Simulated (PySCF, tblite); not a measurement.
# C₂H₁₁FGe₂Si₂: geometry, infrared bands and NMR shifts

What infrared bands and NMR shifts should C₂H₁₁FGe₂Si₂ (`[F][GeH2][C@@H]1[SiH2][CH2][GeH2][SiH2]1`) show?

Programs: tblite 0.8.0 and PySCF 2.14.0, with density-fitted response routines of our own. Each step states its level of theory. These are calculated values for one molecule in the gas phase, unless marked as measured. Atoms are numbered from 0 throughout.

**1. The molecule as given**

18 atoms, charge 0, multiplicity 1; geometry from: force field or distance geometry start.

Bonds of the start (Å): F0–Ge1 1.76, Ge1–C2 1.95, C2–Si3 1.88, Si3–C4 1.87, C4–Ge5 1.94, Ge5–Si6 2.30, Si6–C2 1.87, Ge1–H7 1.55, Ge1–H8 1.53, C2–H9 1.10, Si3–H10 1.48, Si3–H11 1.47, C4–H12 1.11, C4–H13 1.12, Ge5–H14 1.55, Ge5–H15 1.54, Si6–H16 1.47, Si6–H17 1.48.

**2. Optimising the geometry with GFN2-xTB**

Job settings and geometry (Å):

```
{"job": {"kind": "relax", "xc": "GFN2-xTB", "basis": "xTB"}, "charge": 0, "multiplicity": 1}
F      3.101400     1.840200    -0.410500
Ge     1.944800     0.677000    -1.056900
C      1.166200    -0.333400     0.423600
Si    -0.051400    -1.579200    -0.278400
C     -1.624500    -0.687900    -0.740900
Ge    -1.930600     0.692400     0.582300
Si     0.177000     0.828500     1.504700
H      2.693200    -0.300400    -1.993100
H      0.837500     1.407400    -1.826900
H      1.949800    -0.834900     1.008500
H     -0.374600    -2.554200     0.789500
H      0.517400    -2.294900    -1.424600
H     -2.485300    -1.388200    -0.771900
H     -1.479100    -0.210300    -1.742800
H     -2.950900     0.221000     1.648000
H     -2.341500     2.027300    -0.076100
H      0.705700     2.200500     1.472900
H      0.136200     0.295400     2.881200
```

Started as:

```bash
> OMP_NUM_THREADS=1 python probes_run.py task.json out
```

This one command runs all jobs of the session in turn.

Log:

```text
step      E/eV     max force
  0    -597.15951    1.506
  1    -597.26242    0.590
  2    -597.32043    0.590
  3    -597.37064    0.743
  4    -597.42658    0.617
  5    -597.46054    0.542
  6    -597.48200    0.307
  7    -597.49403    0.289
  8    -597.50316    0.189
  9    -597.51140    0.247
 10    -597.51808    0.211
 11    -597.52266    0.197
 12    -597.52614    0.174
 13    -597.52898    0.136
 14    -597.53122    0.118
 15    -597.53278    0.086
 16    -597.53375    0.077
 17    -597.53438    0.049
 18    -597.53487    0.054
 19    -597.53530    0.049
 20    -597.53567    0.045
 21    -597.53600    0.044
 22    -597.53629    0.045
 23    -597.53655    0.043
 24    -597.53680    0.047
 25    -597.53708    0.050
 26    -597.53742    0.050
 27    -597.53772    0.043
 28    -597.53792    0.034
 29    -597.53805    0.026
 30    -597.53816    0.028
 31    -597.53830    0.037
 32    -597.53846    0.039
 33    -597.53861    0.034
 34    -597.53873    0.033
 35    -597.53884    0.029
 36    -597.53896    0.030
 37    -597.53906    0.027
 38    -597.53912    0.018
 39    -597.53917    0.020
 40    -597.53922    0.021
 41    -597.53928    0.025
 42    -597.53933    0.020
 43    -597.53937    0.016
 44    -597.53941    0.016
 45    -597.53944    0.018
 46    -597.53948    0.021
 47    -597.53951    0.015
 48    -597.53954    0.010
 49    -597.53955    0.010
 50    -597.53956    0.012
 51    -597.53958    0.010
 52    -597.53959    0.007
```

The steps of the relaxation: (not every step is listed)

| step | energy from step 0 (eV) | largest force (eV/Å) |
| --- | --- | --- |
| 0 | 0.0000 | 1.5060 |
| 1 | -0.1029 | 0.5895 |
| 2 | -0.1609 | 0.5899 |
| 3 | -0.2111 | 0.7425 |
| 4 | -0.2671 | 0.6167 |
| 5 | -0.3010 | 0.5425 |
| 6 | -0.3225 | 0.3066 |
| 7 | -0.3345 | 0.2891 |
| 8 | -0.3437 | 0.1885 |
| 11 | -0.3632 | 0.1968 |
| 14 | -0.3717 | 0.1179 |
| 17 | -0.3749 | 0.0493 |
| 20 | -0.3762 | 0.0453 |
| 23 | -0.3770 | 0.0433 |
| 26 | -0.3779 | 0.0505 |
| 29 | -0.3785 | 0.0257 |
| 32 | -0.3790 | 0.0385 |
| 35 | -0.3793 | 0.0294 |
| 38 | -0.3796 | 0.0184 |
| 41 | -0.3798 | 0.0251 |
| 44 | -0.3799 | 0.0162 |
| 47 | -0.3800 | 0.0154 |
| 48 | -0.3800 | 0.0105 |
| 49 | -0.3800 | 0.0104 |
| 50 | -0.3801 | 0.0118 |
| 51 | -0.3801 | 0.0104 |
| 52 | -0.3801 | 0.0075 |

Distances of close pairs at the start and the end, largest changes first:

| bond | before (Å) | after (Å) | change (Å) |
| --- | --- | --- | --- |
| C4–Ge5 | 1.936 | 1.997 | +0.061 |
| Ge5–Si6 | 2.305 | 2.345 | +0.041 |
| C2–Si6 | 1.870 | 1.910 | +0.040 |
| Ge5–H14 | 1.549 | 1.514 | -0.035 |
| C2–Si3 | 1.878 | 1.912 | +0.034 |
| Ge1–H7 | 1.547 | 1.513 | -0.033 |
| Si3–C4 | 1.866 | 1.898 | +0.032 |
| C4–H13 | 1.119 | 1.090 | -0.029 |

The end geometry stands in the next job.

**3. Harmonic vibrations with GFN2-xTB**

Job settings and geometry (Å):

```
{"job": {"kind": "ir", "xc": "GFN2-xTB", "basis": "xTB"}, "charge": 0, "multiplicity": 1}
F      3.049454     1.784676    -0.415296
Ge     1.901461     0.628587    -1.089712
C      1.125162    -0.359789     0.418220
Si    -0.091951    -1.676557    -0.246355
C     -1.641458    -0.700484    -0.745224
Ge    -1.910910     0.742378     0.608869
Si     0.226533     0.876431     1.564395
H      2.794963    -0.143215    -2.036432
H      0.979723     1.551211    -1.853683
H      1.952102    -0.843760     0.938266
H     -0.379471    -2.613089     0.849440
H      0.488343    -2.402659    -1.387180
H     -2.507346    -1.352343    -0.827986
H     -1.489637    -0.252199    -1.727201
H     -3.024774     0.292442     1.530445
H     -2.551353     1.925635    -0.093584
H      0.818831     2.215114     1.572089
H      0.251569     0.333939     2.929273
```

Log:

```text
mode    cm-1     km/mol
  1      32.8      0.87
  2      45.2      3.88
  3      82.4      1.14
  4     107.2      5.89
  5     137.5      0.11
  6     171.7      5.63
  7     216.4      1.33
  8     286.6     12.84
  9     303.2     19.53
 10     365.9      6.85
 11     403.6     42.74
 12     422.2      1.57
 13     438.8     21.95
 14     460.5    122.93
 15     503.8     18.16
 16     514.9     21.88
 17     543.6     65.56
 18     553.4     43.52
 19     566.9    125.13
 20     578.8      3.58
 21     591.5     31.49
 22     663.8    157.76
 23     673.0    162.79
 24     701.7    202.64
 25     716.5    146.43
 26     738.6    164.35
 27     765.9    362.59
 28     770.7    460.66
 29     775.9    206.96
 30     801.5     88.05
 31     808.5    326.57
 32     869.8    163.35
 33     969.9      1.42
 34    1021.2     69.62
 35    1037.3     56.78
 36    1071.7     56.62
 37    1439.3      3.32
 38    1844.1    415.80
 39    1854.9    238.13
 40    1917.9    512.59
 41    1928.1    570.94
 42    2189.5    335.56
 43    2204.2    205.05
 44    2215.2    481.41
 45    2243.5    321.97
 46    2943.1     28.18
 47    2964.1     33.38
 48    2999.3     23.74
```

The strongest bands and the atoms that carry them (share of the mass-weighted mode):

| cm⁻¹ | km/mol | atoms |
| --- | --- | --- |
| 766 | 362.6 | H11 24 %, H17 20 %, H10 20 %, H16 19 % |
| 771 | 460.7 | C2 27 %, H9 11 %, Si6 11 % |
| 808 | 326.6 | C2 26 %, Si3 26 %, C4 16 % |
| 1844 | 415.8 | H15 69 %, H14 28 % |
| 1918 | 512.6 | H14 39 %, H8 27 %, H7 19 %, H15 14 % |
| 1928 | 570.9 | H8 33 %, H14 31 %, H7 20 %, H15 14 % |
| 2190 | 335.6 | H11 85 % |
| 2215 | 481.4 | H10 76 %, H17 18 % |

**4. Nuclear shieldings: PBE0/pcSseg-1**

The job, as its differences from that of step 3:

```diff
@@ -1,2 +1,2 @@
-{"job": {"kind": "ir", "xc": "GFN2-xTB", "basis": "xTB"}, "charge": 0, "multiplicity": 1}
+{"job": {"kind": "nmr", "xc": "PBE0", "basis": "pcSseg-1"}, "charge": 0, "multiplicity": 1}
 F      3.049454     1.784676    -0.415296
```

Level: GIAO PBE0/pcSseg-1 NMR shielding, non-relativistic, gas phase.

Log:

```text
coarse grid: 70512 points
cycle   1  E = -4914.1027381921  dE = -9.342e-01  |g| = 1.387e+00  |ddm| = 4.102e+00
cycle   2  E = -4913.8960670425  dE =  2.067e-01  |g| = 1.734e+00  |ddm| = 1.754e+00
cycle   3  E = -4914.2671457340  dE = -3.711e-01  |g| = 2.843e-01  |ddm| = 1.249e+00
cycle   4  E = -4914.2783204080  dE = -1.117e-02  |g| = 8.486e-02  |ddm| = 1.981e-01
cycle   5  E = -4914.2791144126  dE = -7.940e-04  |g| = 1.642e-02  |ddm| = 6.323e-02
cycle   6  E = -4914.2791835591  dE = -6.915e-05  |g| = 5.639e-03  |ddm| = 2.274e-02
cycle   7  E = -4914.2791906929  dE = -7.134e-06  |g| = 1.147e-03  |ddm| = 5.860e-03
final grid: 143040 points
cycle   8  E = -4914.2792220323  dE = -1.402e-08  |g| = 1.543e-03  |ddm| = 4.110e-03
cycle   9  E = -4914.2792216629  dE =  3.694e-07  |g| = 2.134e-03  |ddm| = 3.166e-03
cycle  10  E = -4914.2792225127  dE = -8.498e-07  |g| = 1.473e-04  |ddm| = 1.728e-03
cycle  11  E = -4914.2792225189  dE = -6.221e-09  |g| = 4.189e-05  |ddm| = 2.265e-04
cycle  12  E = -4914.2792225192  dE = -2.701e-10  |g| = 3.654e-06  |ddm| = 3.023e-05
converged SCF energy = -4914.2792225192

GIAO shielding tensors (ppm)
atom      isotropic    diamagn.    paramagn.     s11        s22        s33       span
  0 F      409.803     473.760     -63.957    381.951    390.551    456.907     74.956
  1 Ge    1294.289    2755.075   -1460.786   1132.789   1292.077   1458.000    325.211
  2 C      189.179     263.270     -74.090    173.946    189.492    204.100     30.154
  3 Si     384.832     880.319    -495.487    319.121    400.487    434.888    115.767
  4 C      196.969     256.746     -59.777    191.827    194.041    205.039     13.212
  5 Ge    1582.614    2757.523   -1174.909   1478.995   1543.136   1725.712    246.716
  6 Si     419.200     880.290    -461.090    387.371    400.575    469.653     82.282
  7 H       25.995      28.134      -2.138     18.464     21.714     37.808     19.344
  8 H       26.420      29.363      -2.943     19.522     23.697     36.040     16.519
  9 H       31.120      31.530      -0.410     25.710     26.796     40.854     15.144
 10 H       27.397      29.531      -2.134     23.296     24.545     34.350     11.054
 11 H       26.978      29.406      -2.428     22.554     24.980     33.400     10.846
 12 H       31.393      30.179       1.214     24.627     27.780     41.773     17.147
 13 H       31.938      32.457      -0.519     27.128     28.147     40.538     13.410
 14 H       27.803      29.800      -1.997     20.945     21.919     40.545     19.600
 15 H       27.551      29.544      -1.993     20.909     21.693     40.050     19.141
 16 H       27.119      28.715      -1.596     22.191     26.023     33.143     10.952
 17 H       27.330      28.715      -1.385     22.938     24.520     34.532     11.593
```

It took 77 s on 1 thread of Arm Neoverse V2, shared host; peak memory 1.1 GiB.

The references, computed at this level on geometries of the same kind, shield at (ppm): 1H TMS 31.72, 13C TMS 186.9, 29Si TMS 349.2, 19F CFCl3 170.9, 73Ge GeMe4 1331. Their shielding less the atom's gives the shift. The references are single molecules in the gas phase, so shifts against H2O, NH3, PH3, H3PO4 or CFCl3 are not on the usual liquid scales and can be off by tens of ppm.

| atoms | environment | σ (ppm) | δ (ppm) |
| --- | --- | --- | --- |
| C2 | sp3 CH bonded to Ge and 2 Si | 189.2 | -2.3 |
| C4 | sp3 CH2 bonded to Ge and Si | 197.0 | -10.0 |
| H7 | hydrogen on a germanium bonded to C, F | 26.00 | 5.72 |
| H8 | hydrogen on a germanium bonded to C, F | 26.42 | 5.30 |
| H11 | hydrogen on a silicon bonded to 2 C, in a 5-membered ring | 26.98 | 4.74 |
| H16 | hydrogen on a silicon bonded to C, Ge, in a 5-membered ring | 27.12 | 4.60 |
| H17 | hydrogen on a silicon bonded to C, Ge, in a 5-membered ring | 27.33 | 4.39 |
| H10 | hydrogen on a silicon bonded to 2 C, in a 5-membered ring | 27.40 | 4.32 |
| H15 | hydrogen on a germanium bonded to C, Si, in a 5-membered ring | 27.55 | 4.17 |
| H14 | hydrogen on a germanium bonded to C, Si, in a 5-membered ring | 27.80 | 3.91 |
| H9 | hydrogen on an sp3 CH bonded to Ge and 2 Si | 31.12 | 0.60 |
| H12 | hydrogen on an sp3 CH2 bonded to Ge and Si | 31.39 | 0.32 |
| H13 | hydrogen on an sp3 CH2 bonded to Ge and Si | 31.94 | -0.22 |
| F0 | fluorine bonded to Ge | 409.8 | -238.9 |
| Ge1 | germanium bonded to C, F, 2 H | 1294 | 37 |
| Ge5 | germanium bonded to C, Si, 2 H, in a 5-membered ring | 1583 | -252 |
| Si3 | silicon bonded to 2 C, 2 H, in a 5-membered ring | 384.8 | -35.7 |
| Si6 | silicon bonded to C, Ge, 2 H, in a 5-membered ring | 419.2 | -70.0 |

The run also stored atomic charges by several schemes (e):

| atoms | Mulliken | IAO | Hirshfeld | ESP fit |
| --- | --- | --- | --- | --- |
| F0 | -0.51 | -0.55 | -0.27 | -0.36 |
| Ge1 | 0.74 | 0.93 | 0.43 | 0.55 |
| C2 | -1.09 | -0.90 | -0.27 | -0.49 |
| Si3 | 0.70 | 0.75 | 0.32 | 0.33 |
| C4 | -0.77 | -0.78 | -0.24 | -0.38 |
| Ge5 | -0.02 | 0.32 | 0.23 | 0.08 |
| Si6 | 0.54 | 0.47 | 0.24 | 0.28 |

Mayer bond orders: F0–Ge1 0.78, Ge1–C2 0.91, C2–Si3 0.83, Si3–C4 0.91, C4–Ge5 0.93, Ge5–Si6 0.90, Si6–C2 0.83.

Ring of atoms C2, Si3, C4, Ge5, Si6: NICS(0) -4.3, NICS(1) -3.4, NICS(1)zz -0.7 ppm (means of both faces).

The fields below are evaluated on a grid from the run's orbitals.

Frontier orbitals at PBE0/pcSseg-1, with the share of their density that lies nearest to each atom:

| orbital | energy (eV) | lies on |
| --- | --- | --- |
| HOMO | -8.21 | Ge5 26 %; Si6 24 %; C2, C4 about 8 % each |
| LUMO | -0.34 | Si6 13 %; Ge5 12 %; H17 9 % |

ELF in a plane through or near 6 of the atoms.

Ten even steps from ' ' (0.00) to '@' (1.00):
```
                                                        
                                                        
                      ::::                              
                  ::%%@@@@##..                          
                  ==@@@@@@@@::                          
          ....      %%@@@@%%--::--::....                
        --++##**::  ..**##++==****--::----++++::        
      ::**%%++%%++      ..::**##::--++..++%%%%**..      
      ::**%%**##--..::..  ..--++..##++--==%%%%++..      
        ::====..++++..--..    ::==::..::--::::..        
            ::..##++::--::    ::##%%%%++..              
      ..==%%@@++::::..::..  ..++==--==##++..            
      ==@@@@@@@@@@==..      --****..%%@@@@%%::          
      ::@@@@@@@@@@--      ....--====%%@@@@@@::          
        ::%%@@@@==      ----..    ..--####==            
                      ::**++..                          
                      ..==--..                          
                                                        
                                                        
                                                        
```
The map spans 11.8 Å across and 10.7 Å up, centred on the molecule. Atoms in the plane (x, y in Å): F0 (-3.3, 1.1), Ge1 (-2.2, -0.2), C4 (1.5, -1.0), Ge5 (1.9, 0.9), H7 (-3.1, -1.4), H12 (2.5, -1.6).

On the surface of density 0.002 e/bohr³ the electrostatic potential runs from -1.52 V near F0 to 1.51 V near H8.

**5. Outcome**

| quantity | value |
| --- | --- |
| strongest single infrared mode (GFN2-xTB) | 1928 cm⁻¹, 571 km/mol |
| zero-point energy (GFN2-xTB) | 66.4 kcal/mol |
| 13C shifts against TMS (PBE0/pcSseg-1) | -2.3, -10.0 ppm |
| 1H shifts against TMS (PBE0/pcSseg-1) | 5.72, 5.30, 4.74, 4.60, 4.39, 4.32, 4.17, 3.91, 0.60, 0.32, -0.22 ppm |
| 19F shifts against CFCl3 (PBE0/pcSseg-1) | -238.9 ppm |
| 73Ge shifts against GeMe4 (PBE0/pcSseg-1) | 37, -252 ppm |
| 29Si shifts against TMS (PBE0/pcSseg-1) | -35.7, -70.0 ppm |
| surface potential, least and greatest | -1.52 V and 1.51 V |

Relaxing lowered the energy by 0.380 eV in 52 steps; the close pair that moved most is C4–Ge5, from 1.936 to 1.997 Å. All 48 modes are real, so the xTB geometry is a minimum. The strongest single mode, at 1928 cm⁻¹, is carried by H8, H14, H7, H15. GFN2-xTB is a fitted tight-binding method: band positions and strengths are rough. Its intensities can rank the bands wrongly. At PBE0/pcSseg-1: The widest tensor belongs to Ge1: span 325 ppm, with a paramagnetic part of -1461 ppm. At PBE0/pcSseg-1, counted by nearest atom on the grid, the HOMO lies on Ge5 26 %; Si6 24 %, the LUMO on Si6 13 %; Ge5 12 %. Spin-orbit coupling is left out, which matters for shieldings and couplings at and beside the heavy atoms.
